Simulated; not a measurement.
**As2O3: one candidate structure**

Aim: relax As2O3 from this start, tetradymite type (R-3m, No. 166), and see where it ends.

Program: an electronic-structure code. Level of theory: DFT PBE, scalar-relativistic, plane waves, PAW. These are calculated values, not measurements.

### 1 Starting point

The structure is trigonal, space group R-3m (No. 166). Conventional cell: a = 3.422 Å, b = 3.422 Å, c = 23.794 Å, α = 90.00°, β = 90.00°, γ = 120.00°. Around As (site symmetry 3m) lie 6 O at 2.40 to 2.53 Å. O (site symmetry -3m) has 6 As at 2.53 Å as nearest neighbours. O (site symmetry 3m) has 3 As at 2.40 Å as nearest neighbours.

As a file:

```cif
data_structure
_symmetry_space_group_name_H-M 'P 1'
_symmetry_Int_Tables_number 1
_cell_length_a 8.1737
_cell_length_b 8.1737
_cell_length_c 8.1737
_cell_angle_alpha 24.166
_cell_angle_beta 24.166
_cell_angle_gamma 24.166
_cell_volume 80.43
loop_
_atom_site_label
_atom_site_type_symbol
_atom_site_fract_x
_atom_site_fract_y
_atom_site_fract_z
_atom_site_occupancy
As1 As 0.40000 0.40000 0.40000 1
As2 As 0.60000 0.60000 0.60000 1
O1 O 0.00000 0.00000 0.00000 1
O2 O 0.20950 0.20950 0.20950 1
O3 O 0.79050 0.79050 0.79050 1
```

### 2 Quick check of gap, pressure and forces

Input file input.yaml:

```yaml
crystal:
  lattice:
    - [1.711002025, 0.9878474797, 7.931362301]
    - [-1.711002025, 0.9878474797, 7.931362301]
    - [0.0, -1.9756949593, 7.931362301]
  atoms:
    - { symbol: As, position: [0.4, 0.4, 0.4] }
    - { symbol: As, position: [0.6, 0.6, 0.6] }
    - { symbol: O, position: [0.0, 0.0, 0.0] }
    - { symbol: O, position: [0.2095, 0.2095, 0.2095] }
    - { symbol: O, position: [0.7905, 0.7905, 0.7905] }
basis:
  ecutwfc: 420
kpoints:
  mp_grid: { grid: [6, 6, 6] }
hamiltonian:
  xc: pbe
scf:
  occupations: { method: gaussian, width: 0.1 }
  lower_state_search: "off"
output:
  forces: true
  stress: true
  eigenvalues: true
```

The run is started by

```console
> dft run input.yaml --threads 1 --pin off --max-ram 2560MiB --backend cpu --events-out ev --progress --plain --runs-dir out
```

Log, shortened:

```text
Warning: RAYON_NUM_THREADS=1 ignored (pool sized by the plan → 1); use --threads N
[...]
Pseudopotentials: kind: paw
Pseudopotential: As, paw, valence charge 15, recommended cutoff 420 eV (normal), As.paw
Pseudopotential: O, paw, valence charge 6, recommended cutoff 420 eV (normal), O.paw
Functional definition: PBE
[...]
Crystal: 5 atoms, lattice volume = 80.434 Å³
Basis set: ecut = 420 eV, 1569 PW (Γ), FFT grids on a1−a3, a2−a3, a3, exchange–correlation on 48×48×120 points (8 copies of the dense FFT grid, shifted against one another)
Bands: 29, of which v1, the nominal top of the filled ones, is band 24 counted from 1 (23 counted from 0)
Symmetry: 12 space group operations
Space group: R-3m (ITA 166), of the structure as read, at distance tolerance 4.3e-5 Å
k-points: 32 of 216
[...]
SCF iter   1: F=—  HF=-11407.436924 eV  |F-HF|=—  |Δ(HF+E_count)|=         —  Δρ=5.68e-3  dr2=3.65e-2  ethr=1.77e-3  ⟨swp⟩=5.1  Hψ=3493  notcnv=0
[...]
SCF iter   8: F=-11407.431752 eV  HF=-11407.431752 eV  |F-HF|=3.49e-8  |Δ(HF+E_count)|=   5.18e-7  Δρ=5.98e-6  dr2=1.94e-8  ethr=2.08e-10  ⟨swp⟩=7.2  Hψ=3695  notcnv=0
[...]
SCF converged after 8 iterations
Free energy (F): -11407.431752 eV
[...]
E sigma→0 (E₀):  -11407.431643 eV
Entropy (-TS):   -0.000218 eV (-0.044 meV/atom)
Fermi energy:    5.755227 eV
[...]
--- Forces (eV/Å), atoms counted from 1 ---
  atom   1  As     0.00000000     0.00000000     2.38274577
  atom   2  As     0.00000000    -0.00000000    -2.38274577
  atom   3  O      0.00000000     0.00000000     0.00000000
  atom   4  O     -0.00000000     0.00000000     3.73621263
  atom   5  O      0.00000000    -0.00000000    -3.73621263
[...]
--- Stress (GPa, compression-positive) ---
      -20.205155       0.000000       0.000000
        0.000000     -20.205155      -0.000000
        0.000000      -0.000000     -26.672994
  P = ⅓ Tr σ = -22.3611 GPa (-223.611 kbar)
--- Band table (eV; the first three rows and the last of 32) ---
[...]
```

Wall time 4.2 s (1 thread of Arm Neoverse V1, shared host); peak memory 0.35 GiB.

From the probe: pressure -22.4 GPa, largest force 3.74 eV/Å, gap on this mesh 0.19 eV. With stress or forces this large, a rough relaxation on a coarse mesh goes ahead of the careful one.

### 3 Coarse relaxation

Edit input.yaml of step 2 so:

```diff
@@ -24 +24,6 @@
   eigenvalues: true
+relax:
+  adjacent_minimum: "off"
+  f_tol: 0.04
+  max_steps: 70
+  cell: { stress_tol: 0.4 }
```

The run is started by

```console
> dft run input.yaml --threads 1 --pin off --max-ram 2560MiB --backend cpu --events-out ev --progress --plain --runs-dir out
```

Log:

```text
Warning: RAYON_NUM_THREADS=1 ignored (pool sized by the plan → 1); use --threads N
basis.fft_grid_basis auto: the FFT boxes are laid along the combinations [[1, 0, -1], [0, 1, -1], [0, 0, 1]] of the cell's own vectors, 3.422, 3.422 and 8.174 Å long. The dense box has 24×24×60 points. Along the cell's own vectors, as sized, it would have 60×60×60, 6.25 times as many. Of the 12 symmetry operations that the crystal satisfies within crystal.symmetry.tolerance (time reversal apart; of a slab, those that keep its plane) the dense box along the cell's own vectors carries 12, and the one as laid loses 8 of those. basis.fft_grid_basis: typed keeps the cell's own vectors: state it where this run's energies or levels are differenced outside the engine with another run's, or held beside a run that keeps those vectors.
Engine: dft, aarch64-unknown-linux-gnu
[... 4 set-up lines as earlier in the session ...]
  parameter kappa = 0.804
  parameter beta = 0.06672455060314922
  exchange = pbe_x(kappa = kappa, mu = beta*pi^2/3)
  correlation = pbe_c(beta = beta)
Crystal: 5 atoms, lattice volume = 80.434 Å³
Basis set: ecut = 420 eV, 1569 PW (Γ), FFT grids on a1−a3, a2−a3, a3, exchange–correlation on 48×48×120 points (8 copies of the dense FFT grid, shifted against one another)
Bands: 29, of which v1, the nominal top of the filled ones, is band 24 counted from 1 (23 counted from 0)
[... 2 set-up lines as earlier in the session ...]
k-points: 32 of 216
Non-local potential: As, projectors of the file, l = 0: 2, l = 1: 2, l = 2: 3, l = 3: 1
Non-local potential: O, projectors of the file, l = 0: 2, l = 1: 2, l = 2: 1
PAW form: soft (Blöchl's): semilocal exchange-correlation on the pseudo side does not see the compensation charge
PAW one-centre angular grid: As, 590 points (default); XC on 64 Gauss nodes
PAW one-centre angular grid: O, 110 points (default); XC on 64 Gauss nodes
Initial density: superposition of atomic densities (neutral atoms: chi_scale 0, normalization atom), corrected by the library's trained network
Initial wavefunctions: pseudopotential atomic-orbital guess
Functional: x = pbe(κ = 0.804, μ = 0.2195149727645171), c = pbe(β = 0.06672455060314922)
SCF iter   1: F=—  HF=-11407.436924 eV  |F-HF|=—  |Δ(HF+E_count)|=         —  Δρ=5.68e-3  dr2=3.65e-2  ethr=1.77e-3  ⟨swp⟩=5.1  Hψ=3493  notcnv=0
preconditioner: auto → Resta (q_TF=auto, 2.503 Å⁻¹)  ε∞=6.7  [insulator: Δε(μ)=0.247 eV  Ē_g=9.150 eV  σ=0.100 eV  W_gap=0.92  n_scr=30 (ndim 8)  ℏωp=21.9 eV  f_vac=0.048  D(μ)=0.02/eV (n_scr^D=0)  ε∞_Penn≈6.7]
SCF iter   2: F=—  HF=-11407.433888 eV  |F-HF|=—  |Δ(HF+E_count)|=   3.04e-3  Δρ=4.91e-3  dr2=2.46e-2  ethr=7.60e-5  ⟨swp⟩=2.0  Hψ=1404  notcnv=0  defer=12
SCF iter   3: F=—  HF=-11407.431606 eV  |F-HF|=—  |Δ(HF+E_count)|=   2.28e-3  Δρ=1.67e-3  dr2=2.40e-3  ethr=5.13e-5  ⟨swp⟩=2.0  Hψ=1106  notcnv=0  defer=12
SCF iter   4: F=—  HF=-11407.431602 eV  |F-HF|=—  |Δ(HF+E_count)|=   4.25e-6  Δρ=8.10e-4  dr2=5.06e-4  ethr=5.00e-6  ⟨swp⟩=1.9  Hψ=991  notcnv=0  defer=12
SCF iter   5: F=—  HF=-11407.431713 eV  |F-HF|=—  |Δ(HF+E_count)|=   1.12e-4  Δρ=2.24e-4  dr2=5.31e-5  ethr=1.06e-6  ⟨swp⟩=1.9  Hψ=1050  notcnv=0  defer=12
SCF iter   6: F=—  HF=-11407.431746 eV  |F-HF|=—  |Δ(HF+E_count)|=   3.30e-5  Δρ=6.61e-5  dr2=3.79e-6  ethr=1.11e-7  ⟨swp⟩=2.2  Hψ=1296  notcnv=0  defer=11
SCF iter   7: F=—  HF=-11407.431751 eV  |F-HF|=—  |Δ(HF+E_count)|=   4.93e-6  Δρ=2.15e-5  dr2=5.09e-7  ethr=7.89e-9  ⟨swp⟩=2.0  Hψ=1268  notcnv=0  defer=11
SCF iter   8: F=-11407.431752 eV  HF=-11407.431752 eV  |F-HF|=3.49e-8  |Δ(HF+E_count)|=   5.18e-7  Δρ=5.98e-6  dr2=1.94e-8  ethr=2.08e-10  ⟨swp⟩=7.2  Hψ=3702  notcnv=0
SCF 1 converged in 8 iterations: F = -11407.431752 eV  dr2 = 1.94e-8
relax step   1: F+E_penalty+E_count = -11407.43175168 eV  Δ(F+E_penalty+E_count) = +0.000e0 eV  max|allowed force component| = 3.736e0 eV/Å  Δτ_max = 0.0000 Å  P = -22.361 GPa  Ω = 80.434 Å³  (8 SCF iters, dr2 threshold 1.00e-7 eV, accepted)
Crystal: 5 atoms, lattice volume = 72.790 Å³
Basis set: ecut = 420 eV, 1423 PW (Γ), FFT grids on a1−a3, a2−a3, a3, exchange–correlation on 48×48×120 points (8 copies of the dense FFT grid, shifted against one another)
Initial density: handed on by an earlier stage of this run
Initial wavefunctions: those handed on with the density
iter 1 solved again at ethr=1.86e-3 eV; its pass at ethr=3.10e-3 eV (dr2=8.94e-1 eV) is discarded
SCF iter   1: F=—  HF=-11409.815192 eV  |F-HF|=—  |Δ(HF+E_count)|=         —  Δρ=3.86e-2  dr2=9.00e-1  ethr=1.86e-3  ⟨swp⟩=1.0  Hψ=4621  notcnv=0
preconditioner: auto → Resta (q_TF=auto, 2.545 Å⁻¹)  ε∞=5.8  [insulator: Δε(μ)=0.798 eV  Ē_g=10.459 eV  σ=0.100 eV  W_gap=1.00  n_scr=24 (ndim 8)  ℏωp=23.0 eV  f_vac=0.053  D(μ)=0.00/eV (n_scr^D=0)  ε∞_Penn≈5.8]
SCF iter   2: F=—  HF=-11409.707309 eV  |F-HF|=—  |Δ(HF+E_count)|=   1.08e-1  Δρ=2.35e-2  dr2=5.88e-1  ethr=1.86e-3  ⟨swp⟩=2.1  Hψ=1480  notcnv=0
SCF iter   3: F=—  HF=-11409.651690 eV  |F-HF|=—  |Δ(HF+E_count)|=   5.56e-2  Δρ=9.75e-3  dr2=4.47e-2  ethr=1.22e-3  ⟨swp⟩=2.0  Hψ=1307  notcnv=0  defer=28
SCF iter   4: F=—  HF=-11409.648864 eV  |F-HF|=—  |Δ(HF+E_count)|=   2.83e-3  Δρ=5.00e-3  dr2=2.45e-2  ethr=9.32e-5  ⟨swp⟩=2.0  Hψ=1246  notcnv=0  defer=28
SCF iter   5: F=—  HF=-11409.646985 eV  |F-HF|=—  |Δ(HF+E_count)|=   1.88e-3  Δρ=1.54e-3  dr2=1.31e-3  ethr=5.10e-5  ⟨swp⟩=2.0  Hψ=1045  notcnv=0  defer=28
SCF iter   6: F=—  HF=-11409.647617 eV  |F-HF|=—  |Δ(HF+E_count)|=   6.32e-4  Δρ=4.68e-4  dr2=1.40e-4  ethr=2.74e-6  ⟨swp⟩=2.3  Hψ=1377  notcnv=0  defer=28
SCF iter   7: F=—  HF=-11409.647760 eV  |F-HF|=—  |Δ(HF+E_count)|=   1.43e-4  Δρ=1.62e-4  dr2=1.19e-5  ethr=2.91e-7  ⟨swp⟩=2.0  Hψ=1673  notcnv=0  defer=28
SCF iter   8: F=—  HF=-11409.647792 eV  |F-HF|=—  |Δ(HF+E_count)|=   3.17e-5  Δρ=3.24e-5  dr2=1.27e-6  ethr=2.47e-8  ⟨swp⟩=2.0  Hψ=1349  notcnv=0  defer=28
SCF iter   9: F=-11409.647793 eV  HF=-11409.647793 eV  |F-HF|=5.61e-8  |Δ(HF+E_count)|=   1.51e-6  Δρ=1.36e-5  dr2=2.76e-7  ethr=1.04e-9  ⟨swp⟩=7.6  Hψ=3728  notcnv=0
SCF 2 converged in 9 iterations: F = -11409.647793 eV  dr2 = 2.76e-7
relax step   2: F+E_penalty+E_count = -11409.64779310 eV  Δ(F+E_penalty+E_count) = -2.216e0 eV  max|allowed force component| = 1.613e0 eV/Å  Δτ_max = 0.1948 Å  P = -13.811 GPa  Ω = 72.790 Å³  energy of the carried Pulay correction = +2.245e-2 eV  (9 SCF iters, dr2 threshold 5.00e-7 eV, accepted)
Crystal: 5 atoms, lattice volume = 63.902 Å³
Basis set: ecut = 420 eV, 1243 PW (Γ), FFT grids on a1−a3, a2−a3, a3, exchange–correlation on 48×48×120 points (8 copies of the dense FFT grid, shifted against one another)
iter 1 solved again at ethr=6.31e-4 eV; its pass at ethr=3.10e-3 eV (dr2=3.03e-1 eV) is discarded
SCF iter   1: F=—  HF=-11410.233422 eV  |F-HF|=—  |Δ(HF+E_count)|=         —  Δρ=2.97e-2  dr2=3.05e-1  ethr=6.31e-4  ⟨swp⟩=1.0  Hψ=4588  notcnv=0
preconditioner: auto → Resta (q_TF=auto, 2.601 Å⁻¹)  ε∞=5.2  [insulator: Δε(μ)=0.452 eV  Ē_g=11.954 eV  σ=0.100 eV  W_gap=1.00  n_scr=24 (ndim 8)  ℏωp=24.6 eV  f_vac=0.099  D(μ)=0.01/eV (n_scr^D=0)  ε∞_Penn≈5.2]
SCF iter   2: F=—  HF=-11410.166494 eV  |F-HF|=—  |Δ(HF+E_count)|=   6.69e-2  Δρ=1.20e-2  dr2=5.95e-2  ethr=6.31e-4  ⟨swp⟩=2.1  Hψ=1442  notcnv=0  defer=1
SCF iter   3: F=—  HF=-11410.160965 eV  |F-HF|=—  |Δ(HF+E_count)|=   5.53e-3  Δρ=5.65e-3  dr2=1.35e-2  ethr=1.24e-4  ⟨swp⟩=2.1  Hψ=1343  notcnv=0  defer=1
SCF iter   4: F=—  HF=-11410.160929 eV  |F-HF|=—  |Δ(HF+E_count)|=   3.62e-5  Δρ=3.14e-3  dr2=6.72e-3  ethr=2.82e-5  ⟨swp⟩=2.0  Hψ=1471  notcnv=0  defer=1
SCF iter   5: F=—  HF=-11410.160477 eV  |F-HF|=—  |Δ(HF+E_count)|=   4.52e-4  Δρ=1.30e-3  dr2=1.58e-3  ethr=1.40e-5  ⟨swp⟩=2.2  Hψ=1227  notcnv=0  defer=1
SCF iter   6: F=—  HF=-11410.160436 eV  |F-HF|=—  |Δ(HF+E_count)|=   4.07e-5  Δρ=3.42e-4  dr2=9.14e-5  ethr=3.29e-6  ⟨swp⟩=1.5  Hψ=1095  notcnv=0  defer=1
SCF iter   7: F=—  HF=-11410.160460 eV  |F-HF|=—  |Δ(HF+E_count)|=   2.37e-5  Δρ=1.24e-4  dr2=7.17e-6  ethr=1.90e-7  ⟨swp⟩=2.0  Hψ=1670  notcnv=0  defer=1
SCF iter   8: F=-11410.160472 eV  HF=-11410.160472 eV  |F-HF|=4.31e-7  |Δ(HF+E_count)|=   1.19e-5  Δρ=2.32e-5  dr2=3.05e-7  ethr=1.04e-9  ⟨swp⟩=5.4  Hψ=4333  notcnv=0
SCF 3 converged in 8 iterations: F = -11410.160472 eV  dr2 = 3.05e-7
relax step   3: F+E_penalty+E_count = -11410.16047207 eV  Δ(F+E_penalty+E_count) = -5.127e-1 eV  max|allowed force component| = 2.036e-1 eV/Å  Δτ_max = 0.1895 Å  P = +8.193 GPa  Ω = 63.902 Å³  energy of the carried Pulay correction = +5.156e-2 eV  (8 SCF iters, dr2 threshold 5.00e-7 eV, accepted)
[... 13 lines left out ...]
relax step   4: F+E_penalty+E_count = -11410.25668435 eV  Δ(F+E_penalty+E_count) = -9.621e-2 eV  max|allowed force component| = 1.380e-1 eV/Å  Δτ_max = 0.1340 Å  P = -1.063 GPa  Ω = 71.091 Å³  energy of the carried Pulay correction = +2.775e-2 eV  (8 SCF iters, dr2 threshold 5.00e-7 eV, accepted)
[... 13 lines left out ...]
relax step   5: F+E_penalty+E_count = -11410.26379682 eV  Δ(F+E_penalty+E_count) = -7.112e-3 eV  max|allowed force component| = 2.008e-1 eV/Å  Δτ_max = 0.0558 Å  P = +0.231 GPa  Ω = 72.114 Å³  energy of the carried Pulay correction = +2.454e-2 eV  (8 SCF iters, dr2 threshold 5.00e-7 eV, accepted)
[... 12 lines left out ...]
relax step   6: F+E_penalty+E_count = -11410.26517575 eV  Δ(F+E_penalty+E_count) = -1.379e-3 eV  max|allowed force component| = 8.010e-2 eV/Å  Δτ_max = 0.0415 Å  P = +0.632 GPa  Ω = 72.982 Å³  energy of the carried Pulay correction = +2.186e-2 eV  (7 SCF iters, dr2 threshold 5.00e-7 eV, accepted)
[... 12 lines left out ...]
relax step   7: F+E_penalty+E_count = -11410.26518789 eV  Δ(F+E_penalty+E_count) = -1.214e-5 eV  max|allowed force component| = 1.378e-2 eV/Å  Δτ_max = 0.0107 Å  P = +0.187 GPa  Ω = 73.649 Å³  energy of the carried Pulay correction = +1.981e-2 eV  (7 SCF iters, dr2 threshold 5.00e-7 eV, accepted)
Initial wavefunctions: pseudopotential atomic-orbital guess (no wavefunctions were taken with the density)
iter 1 solved again at ethr=9.39e-8 eV; its pass at ethr=3.10e-3 eV (dr2=4.51e-5 eV) is discarded
SCF iter   1: F=—  HF=-11410.257389 eV  |F-HF|=—  |Δ(HF+E_count)|=         —  Δρ=4.55e-4  dr2=1.92e-5  ethr=9.39e-8  ⟨swp⟩=3.0  Hψ=6124  notcnv=0
preconditioner: auto → Resta (q_TF=auto, 2.540 Å⁻¹)  ε∞=5.0  [insulator: Δε(μ)=0.374 eV  Ē_g=11.486 eV  σ=0.100 eV  W_gap=0.99  n_scr=24 (ndim 8)  ℏωp=22.9 eV  f_vac=0.187  D(μ)=0.05/eV (n_scr^D=0)  ε∞_Penn≈5.0]
SCF iter   2: F=—  HF=-11410.257460 eV  |F-HF|=—  |Δ(HF+E_count)|=   7.15e-5  Δρ=2.31e-4  dr2=7.07e-6  ethr=4.00e-8  ⟨swp⟩=2.0  Hψ=1328  notcnv=0
SCF iter   3: F=—  HF=-11410.257484 eV  |F-HF|=—  |Δ(HF+E_count)|=   2.40e-5  Δρ=8.89e-5  dr2=1.15e-6  ethr=1.47e-8  ⟨swp⟩=2.0  Hψ=1200  notcnv=0
SCF iter   4: F=—  HF=-11410.257488 eV  |F-HF|=—  |Δ(HF+E_count)|=   3.62e-6  Δρ=9.99e-6  dr2=6.20e-8  ethr=2.40e-9  ⟨swp⟩=2.0  Hψ=1376  notcnv=0
SCF iter   5: F=—  HF=-11410.257488 eV  |F-HF|=—  |Δ(HF+E_count)|=   1.17e-8  Δρ=6.91e-6  dr2=3.40e-8  ethr=1.29e-10  ⟨swp⟩=2.0  Hψ=1150  notcnv=0
SCF iter   6: F=-11410.257488 eV  HF=-11410.257488 eV  |F-HF|=3.38e-10  |Δ(HF+E_count)|=   2.70e-9  Δρ=2.00e-6  dr2=2.59e-9  ethr=6.67e-12  ⟨swp⟩=3.5  Hψ=3415  notcnv=0
SCF 8 converged in 6 iterations: F = -11410.257488 eV  dr2 = 2.59e-9
relax step   8: F+E_penalty+E_count = -11410.25748771 eV  Δ(F+E_penalty+E_count) = +7.700e-3 eV  max|allowed force component| = 1.469e-2 eV/Å  Δτ_max = 0.0000 Å  P = -0.036 GPa  Ω = 73.649 Å³  stress off target by 3.73e-1 GPa  SCF on the basis re-selected at this cell (its energy is not comparable with the rows above)  (6 SCF iters)
basis re-selected at this cell: Δ(F+E_penalty+E_count) = +7.700e-3 eV, ΔP = -0.223 GPa vs the last step (what re-selecting the basis moved, of the pressure what is left beyond the Pulay correction that the steps carried, after the strain that the cell walked since its last selection, with what the two solves' SCF thresholds leave and, on support functions, any second-order correction that the steps lacked; it is no measure of the basis error at this ecutwfc). This SCF's stress stands 3.73e-1 GPa from its target on what of the cell is left free (relax.cell.stress_tol is 4.00e-1 GPa) and its largest allowed force component is 1.47e-2 eV/Å (relax.f_tol is 4.00e-2 eV/Å): within both
SCF converged after 6 iterations
Free energy (F): -11410.257488 eV
Harris-Foulkes:  -11410.257488 eV  (|F-HF|=3.38e-10)
Internal energy: -11410.257225 eV  (E = F + TS)
E sigma→0 (E₀):  -11410.257356 eV
Entropy (-TS):   -0.000263 eV (-0.053 meV/atom)
Fermi energy:    7.365709 eV
--- Per-component energies (eV) ---
  E_band       = -601.317154
  E_kinetic    = 720.801013
  E_local      = -6006.636215  (includes V_loc(G=0)·N_el)
  E_nonlocal   = -1197.292781
  E_hartree    = 2977.283540
  E_xc         = -378.483077
  E_vxc        = -438.657734  (∫ρ·V_xc dr)
  E_paw        = -4138.284808  (= ΣΔE_a)
  E_vpaw       = 365.892407  (= ΣTr[D̂ρ^β])
  E_aug_tail   = 0.007130  (compensation charges beyond the density's cutoff)
  E_ewald      = -3387.652027
  E_smearing   = -0.000263  (= −TS)
  E_closure    = 0.000000  (closes the sum)
  Σ components = -11410.257488   (vs F -11410.257488, Δ=0.00e0)
--- Forces (eV/Å), atoms counted from 1 ---
  atom   1  As     0.00000000     0.00000000     0.01469403
  atom   2  As    -0.00000000    -0.00000000    -0.01469403
  atom   3  O     -0.00000000     0.00000000     0.00000000
  atom   4  O      0.00000000    -0.00000000    -0.01009947
  atom   5  O     -0.00000000     0.00000000     0.01009947
  max |Σ_I F_I| component: 8.67e-18 eV/Å
--- Stress (GPa, compression-positive) ---
       -0.241076       0.000000       0.000000
        0.000000      -0.241076       0.000000
        0.000000       0.000000       0.372688
  P = ⅓ Tr σ = -0.0365 GPa (-0.365 kbar)
--- Band table (eV; the first three rows and the last of 32) ---
  k-point 0: bands = ["-29.4304", "-29.4304", "-29.4303", "-29.4303", "-29.4237", "-29.4223", "-29.4110", "-29.4110", "-29.4097", "-29.4097", "-12.7056", "-12.2540", "-10.6952", "-2.5502", "-1.0325", "3.5873", "3.5873", "3.6160", "3.6160", "4.6948", "4.6948", "4.8383", "5.0056", "5.6428", "7.5269", "10.5742", "10.9113", "10.9113", "12.0312"]
  k-point 1: bands = ["-29.4318", "-29.4314", "-29.4264", "-29.4262", "-29.4211", "-29.4195", "-29.4136", "-29.4117", "-29.4117", "-29.4099", "-12.4235", "-12.0183", "-10.5876", "-2.6662", "-1.6818", "2.2181", "2.6318", "3.0994", "3.3055", "4.1397", "4.7311", "4.9437", "5.9245", "6.2969", "8.5152", "9.7378", "10.9636", "11.3517", "12.0498"]
  k-point 2: bands = ["-29.4352", "-29.4342", "-29.4191", "-29.4186", "-29.4181", "-29.4175", "-29.4138", "-29.4129", "-29.4128", "-29.4104", "-11.7221", "-11.4763", "-10.4089", "-3.4403", "-2.8303", "0.7730", "2.1628", "2.3906", "2.7603", "3.6737", "4.6435", "4.7744", "5.3413", "6.8465", "8.7814", "10.4479", "11.4316", "11.9184", "12.3791"]
  k-point 31: bands = ["-29.4304", "-29.4304", "-29.4303", "-29.4303", "-29.4237", "-29.4224", "-29.4110", "-29.4110", "-29.4097", "-29.4097", "-12.6905", "-12.2775", "-10.6844", "-2.5790", "-0.9966", "3.5935", "3.5935", "3.6097", "3.6097", "4.6178", "4.6945", "4.6945", "5.3882", "5.4720", "7.5277", "10.5264", "10.9201", "10.9201", "12.0208"]
--- Relaxed structure (7 steps of the walk, 7 accepted, 1 SCFs on fresh bases) ---
  F+E_penalty+E_count = -11410.25748771 eV   max|allowed force component| = 1.469e-2 eV/Å   (the final SCF, on the basis selected at the relaxed cell)
  cell:  # Å, volume = 73.6492 Å³
    - [1.615484053310675, 0.9327001530675838, 8.146522926154217]
    - [-1.615484053310675, 0.9327001530675838, 8.146522926154217]
    - [1.05919589559573e-33, -1.8654003060838114, 8.146522926160097]
  atoms:
    - { symbol: As, position: [0.39379339641698147, 0.39379339641698147, 0.39379339641698147] }
    - { symbol: As, position: [0.6062066035830184, 0.6062066035830184, 0.6062066035830185] }
    - { symbol: O, position: [-1.312301778748716e-19, -1.312301778748715e-19, -1.3123017788841417e-19] }
    - { symbol: O, position: [0.23581008536891002, 0.23581008536891002, 0.23581008536891] }
    - { symbol: O, position: [0.7641899146310897, 0.7641899146310897, 0.7641899146310897] }
```

It took 41 s on 1 thread of Arm Neoverse V1, shared host; peak memory 0.37 GiB.

Relaxation path:

| step | energy from step 1 (eV/cell) | largest force component (eV/Å) | pressure (GPa) | volume (Å³) |
| --- | --- | --- | --- | --- |
| 1 | 0.0000 | 3.7362 | -22.36 | 80.43 |
| 2 | -2.2160 | 1.6128 | -13.81 | 72.79 |
| 3 | -2.7287 | 0.2036 | 8.19 | 63.90 |
| 4 | -2.8249 | 0.1380 | -1.06 | 71.09 |
| 5 | -2.8320 | 0.2008 | 0.23 | 72.11 |
| 6 | -2.8334 | 0.0801 | 0.63 | 72.98 |
| 7 | -2.8334 | 0.0138 | 0.19 | 73.65 |
| 8 | -2.8257 | 0.0147 | -0.04 | 73.65 |

Step 1 is the start. Step 8 repeats the geometry before it on a plane-wave basis chosen anew for that cell, so its energy need not be comparable with the rows above.

Lengths and angles in the start's conventional setting:

|  | before | after | change |
| --- | --- | --- | --- |
| a (Å) | 3.422 | 3.231 | -5.6 % |
| b (Å) | 3.422 | 3.231 | -5.6 % |
| c (Å) | 23.794 | 24.440 | +2.7 % |
| volume (Å³/atom) | 16.09 | 14.73 | -8.4 % |
| shortest distance (Å) | 2.399 | 2.074 | -13.5 % |
| space group (0.01 Å) | R-3m | R-3m | same |

The run keeps the 12 symmetry operations of the start, so it could not have lowered the symmetry.

[end of part 1 of 2]
